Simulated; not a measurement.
# Mn2Cr: one candidate structure, part 2 of 3

Where does Mn2Cr go from the start given, cubic Laves (C15) type (Fd-3m, No. 227)?

DFT PBE, scalar-relativistic, plane waves, PAW. Earlier steps stand in the parts before.

## 3. A loose first relaxation

The input, input.yaml:

```yaml
crystal:
  lattice:
    - [0.0, 3.3650107189, 3.3650107189]
    - [3.3650107189, 0.0, 3.3650107189]
    - [3.3650107189, 3.3650107189, 0.0]
  atoms:
    - { symbol: Mn, position: [0.625, 0.625, 0.625], spin: 1.07 }
    - { symbol: Mn, position: [0.125, 0.625, 0.625], spin: 1.07 }
    - { symbol: Mn, position: [0.625, 0.625, 0.125], spin: 1.07 }
    - { symbol: Mn, position: [0.625, 0.125, 0.625], spin: 1.07 }
    - { symbol: Cr, position: [0.0, 0.0, 0.0], spin: -2.65 }
    - { symbol: Cr, position: [0.25, 0.25, 0.25], spin: -2.65 }
basis:
  ecutwfc: 420
kpoints:
  mp_grid: { grid: [4, 4, 4] }
hamiltonian:
  xc: pbe
scf:
  occupations: { method: gaussian, width: 0.1 }
  lower_state_search: "off"
output:
  forces: true
  stress: true
  eigenvalues: true
  populations: true
magnetization:
  spin_polarized: true
relax:
  adjacent_minimum: "off"
  f_tol: 0.04
  max_steps: 70
  cell: { stress_tol: 0.4 }
```

On the command line:

```
$ dft run input.yaml --threads 1 --pin off --max-ram 2560MiB --backend cpu --events-out ev --progress --plain --runs-dir out
```

Output:

```text
Warning: RAYON_NUM_THREADS=1 ignored (pool sized by the plan → 1); use --threads N
Engine: dft, x86_64-unknown-linux-gnu
Pseudopotentials: kind: paw
Pseudopotential: Mn, paw, valence charge 15, recommended cutoff 420 eV (normal), Mn.paw
Pseudopotential: Cr, paw, valence charge 14, recommended cutoff 420 eV (normal), Cr.paw
Functional definition: PBE
  parameter kappa = 0.804
  parameter beta = 0.06672455060314922
  exchange = pbe_x(kappa = kappa, mu = beta*pi^2/3)
  correlation = pbe_c(beta = beta)
Crystal: 6 atoms, lattice volume = 76.206 Å³
Basis set: ecut = 420 eV, 1459 PW (Γ), exchange–correlation on 64×64×64 points (8 copies of the dense FFT grid, shifted against one another)
Bands: 59, of which v1, the nominal top of the filled ones, is band 44 counted from 1 (43 counted from 0)
Symmetry: 48 space group operations
Space group: Fd-3m (ITA 227), of the structure as read, at distance tolerance 4.2e-5 Å
Magnetic group: BNS 227.128 (UNI 1630), of the structure as read, at distance tolerance 4.2e-5 Å
k-points: 8 of 64
Non-local potential: Mn, projectors of the file, l = 0: 3, l = 1: 2, l = 2: 3, l = 3: 1
Non-local potential: Cr, projectors of the file, l = 0: 3, l = 1: 2, l = 2: 3, l = 3: 1
PAW form: soft (Blöchl's): semilocal exchange-correlation on the pseudo side does not see the compensation charge
PAW one-centre angular grid: Mn, 590 points (default); XC on 64 Gauss nodes
PAW one-centre angular grid: Cr, 590 points (default); XC on 64 Gauss nodes
Initial density: superposition of atomic densities (chi_scale 0.1, normalization cell)
Starting moments: Σ|m| = 9.58 μB on 6 of 6 sites
Initial wavefunctions: pseudopotential atomic-orbital guess
Functional: x = pbe(κ = 0.804, μ = 0.2195149727645171), c = pbe(β = 0.06672455060314922)
SCF iter   1: F=—  HF=-22371.727985 eV  |F-HF|=—  |Δ(HF+E_count)|=         —  Δρ=3.49e-1 (↑1.44e-1 ↓3.49e-1)  dr2=2.78e2  dr2_m=1.22e1  M=2.885 μB ∫|m|=4.918 μB  β_m=0.30  ethr=3.10e-3  ⟨swp⟩=3.6  Hψ=2713  notcnv=0  defer=1
preconditioner: auto → Kerker (q_TF=auto, 2.795 Å⁻¹)  [metal: Δε(μ)=0.035 eV  Ē_g=5.599 eV  σ=0.100 eV  W_gap=0.19  n_scr=26 (ndim 8)  ℏωp=26.9 eV  f_vac=0.000  D(μ)=9.42/eV (n_scr^D=136)]
spin=Collinear: Kerker preconditioning applied to the charge; magnetization (m = ρ↑ − ρ↓) channel mixes plain (no charge-response kernel on spin).
SCF iter   2: F=—  HF=-22363.430549 eV  |F-HF|=—  |Δ(HF+E_count)|=    8.30e0  Δρ=3.26e-1 (↑3.26e-1 ↓2.07e-1)  dr2=2.44e2  dr2_m=2.67e0  M=-0.514 μB ∫|m|=4.595 μB  β_m=0.30  ethr=3.10e-3  ⟨swp⟩=4.2  Hψ=2397  notcnv=0  defer=99
preconditioner: auto → Resta (q_TF=auto, 2.795 Å⁻¹)  ε∞=36.6  [insulator: Δε(μ)=0.137 eV  Ē_g=4.511 eV  σ=0.100 eV  W_gap=0.50  n_scr=26 (ndim 8)  ℏωp=26.9 eV  f_vac=0.000  D(μ)=5.32/eV (n_scr^D=58)  ε∞_Penn≈36.6]
spin=Collinear: Resta preconditioning applied to the charge; magnetization (m = ρ↑ − ρ↓) channel mixes plain (no charge-response kernel on spin).
SCF iter   3: F=—  HF=-22352.835378 eV  |F-HF|=—  |Δ(HF+E_count)|=    1.06e1  Δρ=1.31e-1 (↑6.36e-2 ↓1.31e-1)  dr2=4.96e1  dr2_m=1.08e0  M=0.773 μB ∫|m|=5.728 μB  β_m=0.30  ethr=3.10e-3  ⟨swp⟩=3.9  Hψ=2059  notcnv=0  defer=117
SCF iter   4: F=—  HF=-22440.403236 eV  |F-HF|=—  |Δ(HF+E_count)|=    8.76e1  Δρ=5.53e-1 (↑5.53e-1 ↓3.98e-1)  dr2=8.90e2  dr2_m=4.41e0  M=1.535 μB ∫|m|=1.985 μB  β_m=0.30  ethr=3.10e-3  ⟨swp⟩=5.0  Hψ=3325  notcnv=0  defer=90
SCF iter   5: F=—  HF=-22349.686737 eV  |F-HF|=—  |Δ(HF+E_count)|=    9.07e1  Δρ=3.47e-2 (↑3.47e-2 ↓1.57e-2)  dr2=1.32e0  dr2_m=1.57e-1  M=-0.162 μB ∫|m|=4.622 μB  β_m=0.30  ethr=3.10e-3  ⟨swp⟩=5.3  Hψ=2776  notcnv=0  defer=109
SCF iter   6: F=—  HF=-22349.543389 eV  |F-HF|=—  |Δ(HF+E_count)|=   1.43e-1  Δρ=3.51e-2 (↑1.74e-2 ↓3.51e-2)  dr2=2.41e0  dr2_m=1.78e-1  M=-0.312 μB ∫|m|=4.993 μB  β_m=0.30  ethr=1.50e-3  ⟨swp⟩=3.7  Hψ=1672  notcnv=0  defer=88
SCF iter   7: F=—  HF=-22349.874346 eV  |F-HF|=—  |Δ(HF+E_count)|=   3.31e-1  Δρ=5.00e-2 (↑5.00e-2 ↓4.50e-2)  dr2=1.04e1  dr2_m=2.41e-2  M=-0.025 μB ∫|m|=5.039 μB  β_m=1.00  ethr=1.50e-3  ⟨swp⟩=2.8  Hψ=1316  notcnv=0  defer=91
SCF iter   8: F=—  HF=-22349.642413 eV  |F-HF|=—  |Δ(HF+E_count)|=   2.32e-1  Δρ=3.94e-2 (↑2.41e-2 ↓3.94e-2)  dr2=3.71e0  dr2_m=1.68e-1  M=-0.616 μB ∫|m|=5.291 μB  β_m=0.30  ethr=1.50e-3  ⟨swp⟩=3.5  Hψ=1566  notcnv=0  defer=93
SCF iter   9: F=—  HF=-22349.541844 eV  |F-HF|=—  |Δ(HF+E_count)|=   1.01e-1  Δρ=1.72e-2 (↑1.72e-2 ↓7.00e-3)  dr2=2.27e-1  dr2_m=8.17e-2  M=-0.573 μB ∫|m|=5.496 μB  β_m=1.00  ethr=1.50e-3  ⟨swp⟩=2.5  Hψ=1221  notcnv=0  defer=92
SCF iter  10: F=—  HF=-22349.546552 eV  |F-HF|=—  |Δ(HF+E_count)|=   4.71e-3  Δρ=6.79e-3 (↑6.79e-3 ↓6.60e-3)  dr2=2.61e-3  dr2_m=3.07e-2  M=-0.777 μB ∫|m|=5.778 μB  β_m=1.00  ethr=2.58e-4  ⟨swp⟩=3.0  Hψ=1206  notcnv=0  defer=87
SCF iter  11: F=—  HF=-22349.557518 eV  |F-HF|=—  |Δ(HF+E_count)|=   1.10e-2  Δρ=7.79e-3 (↑7.79e-3 ↓1.84e-3)  dr2=5.88e-2  dr2_m=1.37e-2  M=-0.862 μB ∫|m|=6.026 μB  β_m=1.00  ethr=2.96e-6  ⟨swp⟩=2.4  Hψ=1385  notcnv=0  defer=83
SCF iter  12: F=—  HF=-22349.571460 eV  |F-HF|=—  |Δ(HF+E_count)|=   1.39e-2  Δρ=6.15e-3 (↑6.15e-3 ↓1.45e-3)  dr2=4.23e-2  dr2_m=6.65e-3  M=-0.920 μB ∫|m|=6.201 μB  β_m=0.30  ethr=2.96e-6  ⟨swp⟩=2.4  Hψ=1611  notcnv=0  defer=83
Mixer restart at iter 12: flushing history
spin-set hold released at iteration 12 (site moments contracting): the magnetisation degrees of freedom join the quasi-Newton model from the next iteration; the mixer history was flushed
SCF iter  13: F=—  HF=-22349.596471 eV  |F-HF|=—  |Δ(HF+E_count)|=   2.50e-2  Δρ=1.35e-2 (↑5.60e-3 ↓1.35e-2)  dr2=2.98e-1  dr2_m=2.24e-2  M=-1.009 μB ∫|m|=6.315 μB  β_m=0.39  ethr=2.96e-6  ⟨swp⟩=2.8  Hψ=1742  notcnv=0  defer=83  recentre
SCF iter  14: F=—  HF=-22349.599259 eV  |F-HF|=—  |Δ(HF+E_count)|=   2.79e-3  Δρ=9.19e-3 (↑9.19e-3 ↓2.20e-3)  dr2=5.86e-2  dr2_m=2.20e-2  M=-0.967 μB ∫|m|=6.442 μB  β_m=0.41  ethr=2.96e-6  ⟨swp⟩=2.4  Hψ=1762  notcnv=0  defer=83
SCF iter  15: F=—  HF=-22349.621271 eV  |F-HF|=—  |Δ(HF+E_count)|=   2.20e-2  Δρ=7.34e-3 (↑6.59e-3 ↓7.34e-3)  dr2=6.51e-4  dr2_m=3.38e-2  M=-1.052 μB ∫|m|=6.780 μB  β_m=0.49  ethr=2.96e-6  ⟨swp⟩=2.2  Hψ=1716  notcnv=0  defer=83
SCF iter  16: F=—  HF=-22349.645876 eV  |F-HF|=—  |Δ(HF+E_count)|=   2.46e-2  Δρ=8.38e-3 (↑8.38e-3 ↓6.81e-3)  dr2=7.73e-3  dr2_m=3.88e-2  M=-1.100 μB ∫|m|=7.291 μB  β_m=0.15  ethr=7.40e-7  ⟨swp⟩=2.9  Hψ=1795  notcnv=0  defer=83
SCF iter  17: F=—  HF=-22349.669174 eV  |F-HF|=—  |Δ(HF+E_count)|=   2.33e-2  Δρ=5.12e-3 (↑5.12e-3 ↓4.38e-3)  dr2=3.54e-3  dr2_m=1.51e-2  M=-1.115 μB ∫|m|=7.844 μB  β_m=0.65  ethr=7.40e-7  ⟨swp⟩=3.2  Hψ=2066  notcnv=0  defer=83
SCF iter  18: F=—  HF=-22349.707026 eV  |F-HF|=—  |Δ(HF+E_count)|=   3.79e-2  Δρ=3.29e-3 (↑8.54e-4 ↓3.29e-3)  dr2=1.11e-2  dr2_m=2.15e-3  M=-1.065 μB ∫|m|=9.090 μB  β_m=0.79  ethr=7.40e-7  ⟨swp⟩=4.1  Hψ=2419  notcnv=0  defer=80
SCF iter  19: F=—  HF=-22349.704897 eV  |F-HF|=—  |Δ(HF+E_count)|=   2.13e-3  Δρ=3.82e-3 (↑3.82e-3 ↓8.39e-4)  dr2=1.03e-2  dr2_m=3.59e-3  M=-1.030 μB ∫|m|=9.737 μB  β_m=0.88  ethr=7.40e-7  ⟨swp⟩=3.1  Hψ=2022  notcnv=0  defer=74
SCF iter  20: F=—  HF=-22349.706327 eV  |F-HF|=—  |Δ(HF+E_count)|=   1.43e-3  Δρ=2.30e-3 (↑2.30e-3 ↓1.56e-3)  dr2=5.85e-4  dr2_m=2.51e-3  M=-1.032 μB ∫|m|=9.050 μB  β_m=0.76  ethr=7.40e-7  ⟨swp⟩=3.2  Hψ=2076  notcnv=0  defer=72
SCF iter  21: F=—  HF=-22349.708418 eV  |F-HF|=—  |Δ(HF+E_count)|=   2.09e-3  Δρ=5.55e-4 (↑5.55e-4 ↓2.84e-4)  dr2=7.26e-5  dr2_m=1.20e-4  M=-1.011 μB ∫|m|=9.312 μB  β_m=0.87  ethr=6.65e-7  ⟨swp⟩=2.7  Hψ=1641  notcnv=0  defer=71
SCF iter  22: F=—  HF=-22349.708493 eV  |F-HF|=—  |Δ(HF+E_count)|=   7.54e-5  Δρ=9.15e-5 (↑9.15e-5 ↓8.37e-5)  dr2=8.24e-6  dr2_m=3.56e-6  M=-1.002 μB ∫|m|=9.379 μB  β_m=0.93  ethr=8.25e-8  ⟨swp⟩=2.2  Hψ=1435  notcnv=0  defer=71
SCF iter  23: F=—  HF=-22349.708495 eV  |F-HF|=—  |Δ(HF+E_count)|=   1.31e-6  Δρ=6.00e-5 (↑6.00e-5 ↓3.22e-5)  dr2=5.95e-6  dr2_m=5.11e-7  M=-0.996 μB ∫|m|=9.384 μB  β_m=0.97  ethr=9.36e-9  ⟨swp⟩=2.3  Hψ=1479  notcnv=0  defer=71
SCF iter  24: F=—  HF=-22349.708494 eV  |F-HF|=—  |Δ(HF+E_count)|=   4.82e-7  Δρ=4.61e-5 (↑4.61e-5 ↓2.05e-5)  dr2=6.50e-7  dr2_m=7.60e-7  M=-0.994 μB ∫|m|=9.376 μB  β_m=0.96  ethr=6.76e-9  ⟨swp⟩=2.1  Hψ=1200  notcnv=0  defer=71
iter 25 did not close the SCF: its close was put off for a magnetic moment that had not settled (scf_convergence_deferred on its scf_iter line)
SCF iter  25: F=-22349.708495 eV  HF=-22349.708495 eV  |F-HF|=1.76e-9  |Δ(HF+E_count)|=   6.91e-7  Δρ=1.23e-5 (↑8.71e-6 ↓1.23e-5)  dr2=2.10e-8  dr2_m=7.48e-8  M=-0.993 μB ∫|m|=9.381 μB  β_m=0.86  ethr=1.14e-10  ⟨swp⟩=9.2  Hψ=4407  notcnv=0
iter 26 did not close the SCF: its close was put off until two iterations running show no level that it waits for move by more than its bar (scf_convergence_deferred on its scf_iter line)
SCF iter  26: F=-22349.708495 eV  HF=-22349.708495 eV  |F-HF|=7.35e-9  |Δ(HF+E_count)|=   5.72e-8  Δρ=3.13e-6 (↑3.13e-6 ↓4.34e-7)  dr2=8.55e-9  dr2_m=1.91e-9  M=-0.993 μB ∫|m|=9.382 μB  β_m=0.93  ethr=2.38e-11  ⟨swp⟩=2.1  Hψ=2721  notcnv=0
SCF iter  27: F=-22349.708495 eV  HF=-22349.708495 eV  |F-HF|=9.93e-10  |Δ(HF+E_count)|=   2.17e-9  Δρ=1.06e-6 (↑1.06e-6 ↓3.58e-7)  dr2=1.11e-9  dr2_m=2.09e-10  M=-0.993 μB ∫|m|=9.382 μB  ethr=9.72e-12  ⟨swp⟩=1.6  Hψ=2229  notcnv=0
SCF 1 converged in 27 iterations: F = -22349.708495 eV  dr2 = 1.11e-9
relax step   1: F+E_penalty+E_count = -22349.70849481 eV  Δ(F+E_penalty+E_count) = +0.000e0 eV  max|allowed force component| = 2.891e-18 eV/Å  Δτ_max = 0.0000 Å  P = -12.421 GPa  Ω = 76.206 Å³  (27 SCF iters, dr2 threshold 1.00e-7 eV, accepted)
[... from here on, the SCF cycles and remarks between the steps are left out ...]
relax step   2: F+E_penalty+E_count = -22349.95439534 eV  Δ(F+E_penalty+E_count) = -2.459e-1 eV  max|allowed force component| = 2.178e-17 eV/Å  Δτ_max = 0.0000 Å  P = -7.670 GPa  Ω = 72.217 Å³  energy of the carried Pulay correction = +1.530e-3 eV  (16 SCF iters, dr2 threshold 6.00e-7 eV, accepted)
relax step   3: F+E_penalty+E_count = -22350.08576158 eV  Δ(F+E_penalty+E_count) = -1.314e-1 eV  max|allowed force component| = 2.005e-17 eV/Å  Δτ_max = 0.0000 Å  P = +4.866 GPa  Ω = 66.597 Å³  energy of the carried Pulay correction = +3.832e-3 eV  (20 SCF iters, dr2 threshold 6.00e-7 eV, accepted)
relax step   4: F+E_penalty+E_count = -22350.09419624 eV  Δ(F+E_penalty+E_count) = -8.435e-3 eV  max|allowed force component| = 2.111e-17 eV/Å  Δτ_max = 0.0000 Å  P = -3.209 GPa  Ω = 68.672 Å³  energy of the carried Pulay correction = +2.961e-3 eV  (16 SCF iters, dr2 threshold 6.00e-7 eV, accepted)
relax step   5: F+E_penalty+E_count = -22350.10301794 eV  Δ(F+E_penalty+E_count) = -8.822e-3 eV  max|allowed force component| = 3.315e-17 eV/Å  Δτ_max = 0.0000 Å  P = +0.684 GPa  Ω = 67.629 Å³  energy of the carried Pulay correction = +3.395e-3 eV  (13 SCF iters, dr2 threshold 6.00e-7 eV, accepted)
relax step   6: F+E_penalty+E_count = -22350.10331903 eV  Δ(F+E_penalty+E_count) = -3.011e-4 eV  max|allowed force component| = 2.390e-17 eV/Å  Δτ_max = 0.0000 Å  P = -0.014 GPa  Ω = 67.810 Å³  energy of the carried Pulay correction = +3.320e-3 eV  (12 SCF iters, dr2 threshold 6.00e-7 eV, accepted)
relax step   7: F+E_penalty+E_count = -22350.10050955 eV  Δ(F+E_penalty+E_count) = +2.809e-3 eV  max|allowed force component| = 1.262e-17 eV/Å  Δτ_max = 0.0000 Å  P = -0.010 GPa  Ω = 67.810 Å³  stress off target by 1.02e-2 GPa  SCF on the basis re-selected at this cell (its energy is not comparable with the rows above)  (11 SCF iters)
basis re-selected at this cell: Δ(F+E_penalty+E_count) = +2.809e-3 eV, ΔP = +0.004 GPa vs the last step (what re-selecting the basis moved, of the pressure what is left beyond the Pulay correction that the steps carried, after the strain that the cell walked since its last selection, with what the two solves' SCF thresholds leave and, on support functions, any second-order correction that the steps lacked; it is no measure of the basis error at this ecutwfc). This SCF's stress stands 1.02e-2 GPa from its target on what of the cell is left free (relax.cell.stress_tol is 4.00e-1 GPa) and its largest allowed force component is 1.26e-17 eV/Å (relax.f_tol is 4.00e-2 eV/Å): within both
SCF converged after 11 iterations
Magnetization: 0.0001 μB (44.0001 up, 43.9999 down)
Absolute magnetization: 0.0005 μB (∫|ρ↑−ρ↓|, with the PAW one-centre terms)
Spin contamination: 0.0000 ħ² per cell (⟨S²⟩ above its minimum at these occupations)
Per-site moments (μB) at R_I (Å): [(-3.80595905494204e-5, 0.9440550223871665), (-3.805959054917609e-5, 0.9440550223871665), (-3.8059590549297326e-5, 0.9440550223871665), (-3.8059590548855866e-5, 0.9440550223871665), (0.00013665076964485763, 1.1070026387863068), (0.00013665076964488907, 1.1070026387863063)]
Free energy (F): -22350.100510 eV
Harris-Foulkes:  -22350.100510 eV  (|F-HF|=6.00e-10)
Internal energy: -22350.071900 eV  (E = F + TS)
E sigma→0 (E₀):  -22350.086205 eV
Entropy (-TS):   -0.028610 eV (-4.768 meV/atom)
Fermi energy:    19.443763 eV
--- Per-component energies (eV) ---
  E_band       = -977.934774
  E_kinetic    = 1920.335903
  E_local      = -9098.708621  (includes V_loc(G=0)·N_el)
  E_nonlocal   = 1099.265654
  E_hartree    = 3848.134918
  E_xc         = -743.980698
  E_vxc        = -951.882401  (∫ρ·V_xc dr)
  E_paw        = -7571.201333  (= ΣΔE_a)
  E_vpaw       = -1643.214098  (= ΣTr[D̂ρ^β])
  E_aug_tail   = 0.000833  (compensation charges beyond the density's cutoff)
  E_ewald      = -11803.918556
  E_smearing   = -0.028610  (= −TS)
  E_closure    = -0.000000  (closes the sum)
  Σ components = -22350.100510   (vs F -22350.100510, Δ=0.00e0)
--- Forces (eV/Å), atoms counted from 1 ---
  atom   1  Mn     0.00000000    -0.00000000     0.00000000
  atom   2  Mn     0.00000000     0.00000000     0.00000000
  atom   3  Mn     0.00000000     0.00000000     0.00000000
  atom   4  Mn     0.00000000    -0.00000000     0.00000000
  atom   5  Cr     0.00000000     0.00000000     0.00000000
  atom   6  Cr     0.00000000     0.00000000    -0.00000000
  max |Σ_I F_I| component: 1.39e-17 eV/Å
--- Stress (GPa, compression-positive) ---
       -0.010234       0.000000       0.000000
        0.000000      -0.010234      -0.000000
        0.000000       0.000000      -0.010234
  P = ⅓ Tr σ = -0.0102 GPa (-0.102 kbar)
--- Band table (eV; the first three rows and the last of 16) ---
  k-point 0 ↑: bands = ["-60.0688", "-59.8144", "-59.8144", "-59.8144", "-52.1757", "-52.1379", "-29.5634", "-28.9927", "-28.9927", "-28.9927", "-28.8158", "-28.8158", "-28.3639", "-28.3639", "-28.3639", "-28.1979", "-28.1979", "-28.1979", "-23.5415", "-23.5415", "-23.5415", "-23.4367", "-23.4367", "-23.4367", "11.3274", "13.9183", "15.2979", "15.2979", "15.2979", "16.0196", "16.0196", "16.0196", "16.6814", "16.6814", "17.7627", "17.7627", "18.4087", "18.4087", "18.4087", "18.9690", "18.9690", "18.9690", "19.3585", "19.3585", "19.9178", "19.9178", "19.9178", "20.7608", "20.7608", "20.7608", "21.2437", "21.2437", "21.9902", "21.9902", "21.9902", "22.2019", "24.3942", "24.3942", "24.3942"]
[... 3 lines left out ...]
--- Relaxed structure (6 steps of the walk, 6 accepted, 1 SCFs on fresh bases) ---
  F+E_penalty+E_count = -22350.10050955 eV   max|allowed force component| = 1.262e-17 eV/Å   (the final SCF, on the basis selected at the relaxed cell)
  cell:  # Å, volume = 67.8102 Å³
    - [-8.471056239181416e-34, 3.2365949485730114, 3.2365949485730114]
    - [3.2365949485730114, 7.1016750053407244e-34, 3.2365949485730114]
    - [3.2365949485730114, 3.2365949485730114, 7.451981598109802e-34]
  atoms:
    - { symbol: Mn, position: [0.6249999999999999, 0.6249999999999999, 0.6249999999999999] }
    - { symbol: Mn, position: [0.125, 0.6249999999999999, 0.6249999999999998] }
    - { symbol: Mn, position: [0.6249999999999999, 0.6249999999999999, 0.125] }
    - { symbol: Mn, position: [0.6249999999999999, 0.125, 0.6249999999999998] }
    - { symbol: Cr, position: [-2.739908106462158e-34, -2.297927519882561e-33, 1.2450357125334525e-33] }
    - { symbol: Cr, position: [0.25, 0.25, 0.25] }
--- Löwdin populations: 6 sites ---
  site symbol       q [e]    m [muB]
     0     Mn     14.8153    -0.0000
     1     Mn     14.8153    -0.0000
     2     Mn     14.8153    -0.0000
     3     Mn     14.8153    -0.0000
     4     Cr     13.9728     0.0002
     5     Cr     13.9728     0.0002
  spilling = 0.009016 (of n_electrons = 88.000000)
```

Wall time 62 s (1 thread of Intel Xeon Platinum 8488C (Sapphire Rapids), shared host); peak memory 0.45 GiB.

Relaxation path:

```
step  energy from step 1 (eV/cell)  largest force component (eV/Å)  pressure (GPa)  volume (Å³)
   1                        0.0000                          0.0000          -12.42        76.21
   2                       -0.2459                          0.0000           -7.67        72.22
   3                       -0.3773                          0.0000            4.87        66.60
   4                       -0.3857                          0.0000           -3.21        68.67
   5                       -0.3945                          0.0000            0.68        67.63
   6                       -0.3948                          0.0000           -0.01        67.81
   7                       -0.3920                          0.0000           -0.01        67.81
```

Step 1 is the start. Step 7 repeats the geometry before it on a plane-wave basis chosen anew for that cell, so its energy need not be comparable with the rows above.

Lengths and angles in the start's conventional setting:

|  | before | after | change |
| --- | --- | --- | --- |
| a (Å) | 6.730 | 6.473 | -3.8 % |
| b (Å) | 6.730 | 6.473 | -3.8 % |
| c (Å) | 6.730 | 6.473 | -3.8 % |
| volume (Å³/atom) | 12.70 | 11.30 | -11.0 % |
| shortest distance (Å) | 2.379 | 2.289 | -3.8 % |
| space group (0.01 Å) | Fd-3m | Fd-3m | same |

Forces and stress were held to the start's 48 operations: a distortion of lower symmetry was not tested.

Site by site:

| atom | Löwdin electrons |
| --- | --- |
| Mn1 | 14.82 |
| Mn2 | 14.82 |
| Mn3 | 14.82 |
| Mn4 | 14.82 |
| Cr5 | 13.97 |
| Cr6 | 13.97 |

The Löwdin counts miss 0.79 of the 88 electrons, which the atomic orbitals do not span, so they are no charges.

(Part 2 of 3 ends here.)
